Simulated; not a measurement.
# NaI− (doublet): energies up the ladder, part 2 of 2

The task, for NaI− (doublet): energies up the ladder. Charge -1. Spin multiplicity 2.

Gaussian bases.

## 7. Single point, B3LYP-D4/def2-TZVPPD

Contents of input.yaml:

```yaml
crystal:
  periodic: [false, false, false]
  atoms:
    - { symbol: Na, position_ang: [0.0, 0.0, -0.06158436] }
    - { symbol: I, position_ang: [0.0, 0.0, 2.86227436] }
magnetization:
  spin_polarized: true
  initial_magnetization: 1
total_charge: -1
basis:
  gaussian: { orbitals: def2-TZVPPD.json }
hamiltonian:
  xc: { name: B3LYP }
  dispersion: d4
```

The run is started by

```
$ dft run input.yaml --threads 2 --pin off --max-ram 5120MiB --backend cpu --events-out ev --progress --plain --runs-dir out
```

Standard output:

```text
Warning: RAYON_NUM_THREADS=2 ignored (pool sized by the plan → 2); use --threads N
Engine: dft, x86_64-unknown-linux-gnu
Functional definition: B3LYP
  parameter a0 = 0.2
  parameter ax = 0.72
  parameter ac = 0.81
  exchange = (1 - a0 - ax)*slater_x + ax*b88_x + a0*exact_x
  correlation = (1 - ac)*vwn_rpa_c + ac*lyp_c
761 factors; their error is unknown
mean field evaluation 1: about -12520.8688 eV, gradient 1.8e1 eV
mean field evaluation 2: about -12520.9889 eV, gradient 2.1e1 eV
mean field evaluation 4: about -12523.0592 eV, gradient 6.8e-1 eV
mean field evaluation 8: about -12523.2725 eV, gradient 3.6e-2 eV
mean field evaluation 16: about -12522.0969 eV, gradient 2.4e0 eV
mean field -12523.27251822 eV, -460.2217764655 hartree, gradient 1.1e-5 eV, S^2 0.750174; 2 other end points of the search recorded, 0 dependent functions left out
reference -12523.27273753 eV, -460.2217845252 hartree; 19, 18 occupied and 75, 76 virtual orbitals, 761 factors
Total energy: -12523.31459563 eV, -460.2233227820 hartree
```

Wall time 2 s (2 threads of Intel Xeon 6975P-C (Granite Rapids), shared host); peak memory 0.22 GiB.

## 8. Single point, wB97M-V/def2-TZVPPD

input.yaml, as its differences from that of step 7:

```diff
@@ -12,3 +12,2 @@
 hamiltonian:
-  xc: { name: B3LYP }
-  dispersion: d4
+  xc: { name: wB97M-V }
```

The run is started by

```
$ dft run input.yaml --threads 2 --pin off --max-ram 5120MiB --backend cpu --events-out ev --progress --plain --runs-dir out
```

Standard output:

```text
Warning: RAYON_NUM_THREADS=2 ignored (pool sized by the plan → 2); use --threads N
Engine: dft, x86_64-unknown-linux-gnu
Functional definition: wB97M-V
  parameter omega = 0.3/bohr
  parameter cx = 0.15
  parameter cx01 = 1.007
  parameter cx10 = 0.259
  parameter css00 = 0.443
  parameter css04 = -1.437
  parameter css10 = -4.535
  parameter css20 = -3.390
  parameter css43 = 4.278
  parameter cos00 = 1.000
  parameter cos10 = 1.358
  parameter cos20 = 2.924
  parameter cos21 = -8.812
  parameter cos60 = -1.390
  parameter cos61 = 9.142
  parameter b = 6.0
  parameter c = 0.01
  gx(w, u) = 1 - cx + cx01*u + cx10*w
  gss(w, u) = css00 + css04*u^4 + css10*w + css20*w^2 + css43*w^4*u^3
  gos(w, u) = cos00 + cos10*w + (cos20 + cos21*u)*w^2 + (cos60 + cos61*u)*w^6
  exchange = spin_sum(e_x_unif_sr(omega)*gx(b97_w, b97_u_x)) + cx*exact_x_sr(omega) + exact_x_lr(omega)
  correlation = spin_sum(e_c_pw_mod_same_spin*gss(b97_w, b97_u_same))
      + integral(e_c_pw_mod_opposite_spin*gos(b97_w_opposite, b97_u_opposite)) + vv10(b, c)
761 factors; their error is unknown
254 factors; integrals over basis functions are off by at most 3.5e-5 eV
mean field evaluation 1: about -12518.3360 eV, gradient 1.0e1 eV
mean field evaluation 2: about -12518.7288 eV, gradient 8.0e0 eV
mean field evaluation 4: about -12518.9637 eV, gradient 3.2e-1 eV
mean field evaluation 8: about -12519.1233 eV, gradient 2.7e-1 eV
mean field evaluation 16: about -12519.1235 eV, gradient 5.6e-4 eV
mean field -12519.12347854 eV, -460.0693020695 hartree, gradient 4.4e-5 eV, S^2 0.750267; 3 other end points of the search recorded, 0 dependent functions left out
reference -12519.12351018 eV, -460.0693032326 hartree; 19, 18 occupied and 75, 76 virtual orbitals, 761 factors
Total energy: -12519.12351018 eV, -460.0693032326 hartree
```

It took 6.5 s on 2 threads of Intel Xeon 6975P-C (Granite Rapids), shared host; peak memory 0.4 GiB.

## 9. Single point, B2PLYP/def2-TZVPPD

input.yaml, as its differences from that of step 8:

```diff
@@ -12,2 +12,2 @@
 hamiltonian:
-  xc: { name: wB97M-V }
+  xc: { name: B2PLYP }
```

The run is started by

```
$ dft run input.yaml --threads 2 --pin off --max-ram 5120MiB --backend cpu --events-out ev --progress --plain --runs-dir out
```

Standard output:

```text
Warning: RAYON_NUM_THREADS=2 ignored (pool sized by the plan → 2); use --threads N
Engine: dft, x86_64-unknown-linux-gnu
Functional definition: B2PLYP
  parameter a = 0.53
  parameter c = 0.27
  exchange = (1 - a)*b88_x + a*exact_x
  correlation = (1 - c)*lyp_c + c*(mp2_os + mp2_ss)
844 factors; integrals over basis functions are off by at most 4.5e-4 eV
mean field evaluation 1: about -12507.2330 eV, gradient 1.2e1 eV
mean field evaluation 2: about -12507.2535 eV, gradient 1.2e1 eV
mean field evaluation 4: about -12508.1367 eV, gradient 9.4e-1 eV
mean field evaluation 8: about -12508.1578 eV, gradient 5.5e-2 eV
mean field evaluation 16: about -12508.1579 eV, gradient 3.2e-4 eV
mean field -12508.15786422 eV, -459.6663231761 hartree, gradient 7.5e-6 eV, S^2 0.750211; 2 other end points of the search recorded, 0 dependent functions left out
5 core orbitals not correlated: weight in the atoms' cores, before any rotation towards them, 1.000 or more for the frozen orbitals, at most 0.000 for the correlated occupied ones
reference -12508.15800484 eV, -459.6663283440 hartree; 14, 13 occupied and 75, 76 virtual orbitals, 844 factors
second order -20.82765731 eV of doubles, -0.00000000 eV of singles
Total energy: -12513.78147232 eV, -459.8729869619 hartree
```

Run time: 3 s. Hardware: 2 threads of Intel Xeon 6975P-C (Granite Rapids), shared host; peak memory 0.23 GiB.

## 10. Single point, LDA/def2-TZVPPD

input.yaml, as its differences from that of step 9:

```diff
@@ -12,2 +12,2 @@
 hamiltonian:
-  xc: { name: B2PLYP }
+  xc: lda
```

The run is started by

```
$ dft run input.yaml --threads 2 --pin off --max-ram 5120MiB --backend cpu --events-out ev --progress --plain --runs-dir out
```

Standard output:

```text
Warning: RAYON_NUM_THREADS=2 ignored (pool sized by the plan → 2); use --threads N
Engine: dft, x86_64-unknown-linux-gnu
Functional definition: SPW92
  exchange = slater_x
  correlation = pw_c
732 factors; their error is unknown
mean field evaluation 1: about -12480.5768 eV, gradient 2.7e1 eV
mean field evaluation 2: about -12476.5823 eV, gradient 3.9e1 eV
mean field evaluation 4: about -12485.7305 eV, gradient 3.9e0 eV
mean field evaluation 8: about -12485.7667 eV, gradient 3.2e-2 eV
mean field evaluation 16: about -12484.4552 eV, gradient 2.3e0 eV
mean field -12485.76667188 eV, -458.8434620351 hartree, gradient 5.0e-5 eV, S^2 0.750274; 0 other end points of the search recorded, 0 dependent functions left out
reference -12485.76672311 eV, -458.8434639175 hartree; 19, 18 occupied and 75, 76 virtual orbitals, 732 factors
Total energy: -12485.76672311 eV, -458.8434639175 hartree
```

It took 0.8 s on 2 threads of Intel Xeon 6975P-C (Granite Rapids), shared host; peak memory 0.14 GiB.

## 11. Single point, PBE0-D4/def2-SVPD

input.yaml, as its differences from that of step 10:

```diff
@@ -10,4 +10,5 @@
 basis:
-  gaussian: { orbitals: def2-TZVPPD.json }
+  gaussian: { orbitals: def2-SVPD }
 hamiltonian:
-  xc: lda
+  xc: pbe0
+  dispersion: d4
```

The run is started by

```
$ dft run input.yaml --threads 2 --pin off --max-ram 5120MiB --backend cpu --events-out ev --progress --plain --runs-dir out
```

Standard output:

```text
Warning: RAYON_NUM_THREADS=2 ignored (pool sized by the plan → 2); use --threads N
Engine: dft, x86_64-unknown-linux-gnu
Functional definition: PBE0
  parameter a = 0.25
  parameter kappa = 0.804
  parameter beta = 0.06672455060314922
  exchange = (1 - a)*pbe_x(kappa = kappa, mu = beta*pi^2/3) + a*exact_x
  correlation = pbe_c(beta = beta)
601 factors; integrals over basis functions are off by at most 2.3e-4 eV
mean field evaluation 1: about -12514.5605 eV, gradient 1.3e1 eV
mean field evaluation 2: about -12515.0209 eV, gradient 1.3e1 eV
mean field evaluation 4: about -12515.9924 eV, gradient 2.4e-1 eV
mean field evaluation 8: about -12516.0354 eV, gradient 6.2e-2 eV
mean field evaluation 16: about -12516.0355 eV, gradient 3.4e-5 eV
mean field -12516.03550294 eV, -459.9558210593 hartree, gradient 3.4e-5 eV, S^2 0.750126; 2 other end points of the search recorded, 0 dependent functions left out
reference -12516.03552971 eV, -459.9558220431 hartree; 19, 18 occupied and 34, 35 virtual orbitals, 601 factors
Total energy: -12516.05665413 eV, -459.9565983515 hartree
```

It took 1.4 s on 2 threads of Intel Xeon 6975P-C (Granite Rapids), shared host; peak memory 0.16 GiB.

## 12. Single point, PBE-D4/def2-SVPD

input.yaml, as its differences from that of step 11:

```diff
@@ -12,3 +12,3 @@
 hamiltonian:
-  xc: pbe0
+  xc: pbe
   dispersion: d4
```

The run is started by

```
$ dft run input.yaml --threads 2 --pin off --max-ram 5120MiB --backend cpu --events-out ev --progress --plain --runs-dir out
```

Standard output:

```text
Warning: RAYON_NUM_THREADS=2 ignored (pool sized by the plan → 2); use --threads N
Engine: dft, x86_64-unknown-linux-gnu
Functional definition: PBE
  parameter kappa = 0.804
  parameter beta = 0.06672455060314922
  exchange = pbe_x(kappa = kappa, mu = beta*pi^2/3)
  correlation = pbe_c(beta = beta)
576 factors; their error is unknown
mean field evaluation 1: about -12509.8356 eV, gradient 2.3e1 eV
mean field evaluation 2: about -12506.7546 eV, gradient 3.0e1 eV
mean field evaluation 4: about -12514.8169 eV, gradient 2.6e0 eV
mean field evaluation 8: about -12514.8263 eV, gradient 1.1e-2 eV
mean field evaluation 16: about -12513.6337 eV, gradient 1.1e0 eV
mean field -12514.82634396 eV, -459.9113852867 hartree, gradient 1.4e-5 eV, S^2 0.750116; 0 other end points of the search recorded, 0 dependent functions left out
reference -12514.82637836 eV, -459.9113865509 hartree; 19, 18 occupied and 34, 35 virtual orbitals, 576 factors
Total energy: -12514.85117031 eV, -459.9122976381 hartree
```

Run time: 0.82 s. Hardware: 2 threads of Intel Xeon 6975P-C (Granite Rapids), shared host; peak memory 0.14 GiB.

## 13. Single point, CCSD(T)/def2-TZVPPD

input.yaml, as its differences from that of step 12:

```diff
@@ -10,5 +10,6 @@
 basis:
-  gaussian: { orbitals: def2-SVPD }
-hamiltonian:
-  xc: pbe
-  dispersion: d4
+  gaussian: { orbitals: def2-TZVPPD.json }
+correlation:
+  method: ccsd_t
+scf:
+  omitted_lower_state_checks: [cluster_reference]
```

The run is started by

```
$ dft run input.yaml --threads 2 --pin off --max-ram 5120MiB --backend cpu --events-out ev --progress --plain --runs-dir out
```

Standard output:

```text
Warning: RAYON_NUM_THREADS=2 ignored (pool sized by the plan → 2); use --threads N
Engine: dft, x86_64-unknown-linux-gnu
Functional definition: HF
  exchange = exact_x
  correlation = 0
these checks for a lower state are left out or cut short: cluster_reference
844 factors; integrals over basis functions are off by at most 4.5e-4 eV
mean field evaluation 1: about -12479.3034 eV, gradient 8.1e0 eV
mean field evaluation 2: about -12479.3402 eV, gradient 8.0e0 eV
mean field evaluation 4: about -12479.8474 eV, gradient 9.1e-1 eV
mean field evaluation 8: about -12479.8896 eV, gradient 1.5e-1 eV
mean field evaluation 16: about -12479.8904 eV, gradient 1.5e-5 eV
mean field -12479.89043670 eV, -458.6275143753 hartree, gradient 3.2e-6 eV, S^2 0.750235; 2 other end points of the search recorded, 0 dependent functions left out
5 core orbitals not correlated: weight in the atoms' cores, before any rotation towards them, 1.000 or more for the frozen orbitals, at most 0.000 for the correlated occupied ones
reference -12479.89043670 eV, -458.6275143753 hartree; 14, 13 occupied and 75, 76 virtual orbitals, 844 factors
second order -18.20742186 eV of doubles, -0.00000000 eV of singles
cycle   1  -17.24973963 eV  change    9.6e-1 eV  update   6.7e-2
cycle   2  -17.59045673 eV  change   -3.4e-1 eV  update   1.9e-2
cycle   3  -17.60960398 eV  change   -1.9e-2 eV  update   1.0e-2
cycle   4  -17.60034645 eV  change    9.3e-3 eV  update   5.0e-3
cycle   5  -17.60223749 eV  change   -1.9e-3 eV  update   1.9e-3
cycle   6  -17.60274595 eV  change   -5.1e-4 eV  update   7.4e-4
cycle   7  -17.60237864 eV  change    3.7e-4 eV  update   2.3e-4
cycle   8  -17.60240667 eV  change   -2.8e-5 eV  update   8.4e-5
cycle   9  -17.60243020 eV  change   -2.4e-5 eV  update   2.8e-5
perturbative correction -0.33062473 eV, -0.0121502347 hartree
Total energy: -12497.82349163 eV, -459.2865419883 hartree
Checks for a lower state left out: cluster_reference
```

It took 8.9 s on 2 threads of Intel Xeon 6975P-C (Granite Rapids), shared host; peak memory 0.63 GiB.

## 14. Single point, CCSD(T)/def2-QZVPPD

input.yaml, as its differences from that of step 13:

```diff
@@ -10,3 +10,3 @@
 basis:
-  gaussian: { orbitals: def2-TZVPPD.json }
+  gaussian: { orbitals: def2-QZVPPD.json }
 correlation:
```

The run is started by

```
$ dft run input.yaml --threads 2 --pin off --max-ram 5120MiB --backend cpu --events-out ev --progress --plain --runs-dir out
```

Standard output:

```text
Warning: RAYON_NUM_THREADS=2 ignored (pool sized by the plan → 2); use --threads N
Engine: dft, x86_64-unknown-linux-gnu
Functional definition: HF
  exchange = exact_x
  correlation = 0
these checks for a lower state are left out or cut short: cluster_reference
921 factors; integrals over basis functions are off by at most 1.0e-3 eV
mean field evaluation 1: about -12479.5157 eV, gradient 8.3e0 eV
mean field evaluation 2: about -12479.5463 eV, gradient 8.3e0 eV
mean field evaluation 4: about -12480.0527 eV, gradient 9.4e-1 eV
mean field evaluation 8: about -12480.0981 eV, gradient 1.7e-1 eV
mean field evaluation 16: about -12480.0993 eV, gradient 5.9e-6 eV
mean field -12480.09931551 eV, -458.6351905298 hartree, gradient 5.9e-6 eV, S^2 0.750241; 2 other end points of the search recorded, 0 dependent functions left out
5 core orbitals not correlated: weight in the atoms' cores, before any rotation towards them, 1.000 or more for the frozen orbitals, at most 0.000 for the correlated occupied ones
reference -12480.09931551 eV, -458.6351905298 hartree; 14, 13 occupied and 130, 131 virtual orbitals, 921 factors
second order -23.54002362 eV of doubles, -0.00000000 eV of singles
cycle   1  -21.96101608 eV  change     1.6e0 eV  update   7.9e-2
cycle   2  -22.43674121 eV  change   -4.8e-1 eV  update   2.1e-2
cycle   3  -22.46423873 eV  change   -2.7e-2 eV  update   1.1e-2
cycle   4  -22.44849596 eV  change    1.6e-2 eV  update   5.4e-3
cycle   5  -22.45200087 eV  change   -3.5e-3 eV  update   2.1e-3
cycle   6  -22.45301645 eV  change   -1.0e-3 eV  update   6.3e-4
cycle   7  -22.45266940 eV  change    3.5e-4 eV  update   2.2e-4
cycle   8  -22.45264260 eV  change    2.7e-5 eV  update   8.1e-5
cycle   9  -22.45267561 eV  change   -3.3e-5 eV  update   2.6e-5
perturbative correction -0.50584347 eV, -0.0185894045 hartree
Total energy: -12503.05783458 eV, -459.4789005440 hartree
Checks for a lower state left out: cluster_reference
```

Run time: 20 s. Hardware: 2 threads of Intel Xeon 6975P-C (Granite Rapids), shared host; peak memory 1.4 GiB.

## 15. Extrapolation to the basis-set limit

CCSD(T)/CBS estimate, frozen core: CCSD(T) correlation extrapolated, from def2-TZVPPD and def2-QZVPPD: mean field -12480.1281 eV, total -12506.8092 eV. The exponents are 7.88 (mean field) and 2.97 (correlation).

## 16. The levels compared

```
              level  Na1–I2 (Å)  rotational constants (MHz)  highest frequency (cm⁻¹)  CPU time
PBE0-D4/def2-TZVPPD      2.9239                      3037.2                       173      17 s
```

Constants are for the commonest isotopes at the equilibrium geometry; times are CPU times of the relaxations.

## 17. Total energies

```
                level  energy (eV)  CPU time
   PBE-D4/def2-TZVPPD  -12516.6948     5.7 s
r2SCAN-D4/def2-TZVPPD  -12522.5461     5.7 s
 B3LYP-D4/def2-TZVPPD  -12523.3146     3.8 s
  wB97M-V/def2-TZVPPD  -12519.1235      13 s
   B2PLYP/def2-TZVPPD  -12513.7815     5.6 s
      LDA/def2-TZVPPD  -12485.7667     1.4 s
    PBE0-D4/def2-SVPD  -12516.0567     2.6 s
     PBE-D4/def2-SVPD  -12514.8512     1.5 s
  CCSD(T)/def2-TZVPPD  -12497.8235      16 s
  CCSD(T)/def2-QZVPPD  -12503.0578      39 s
          CCSD(T)/CBS  -12506.8092         -
```

## 18. What came out

What follows sums up all 2 parts.

| quantity | value |
| --- | --- |
| Na1–I2 at PBE0-D4/def2-TZVPPD | 2.924 Å |
| frequencies at PBE0-D4/def2-TZVPPD | 173 cm⁻¹ |
| energy at CCSD(T)/CBS | -12506.809 eV |

In words: No mode is imaginary, so the geometry is a minimum. These totals serve in differences with atoms or fragments at the same level; alone they don't rank the methods. Heavy atoms carry effective core potentials in def2 sets, and spin-orbit coupling is left out.
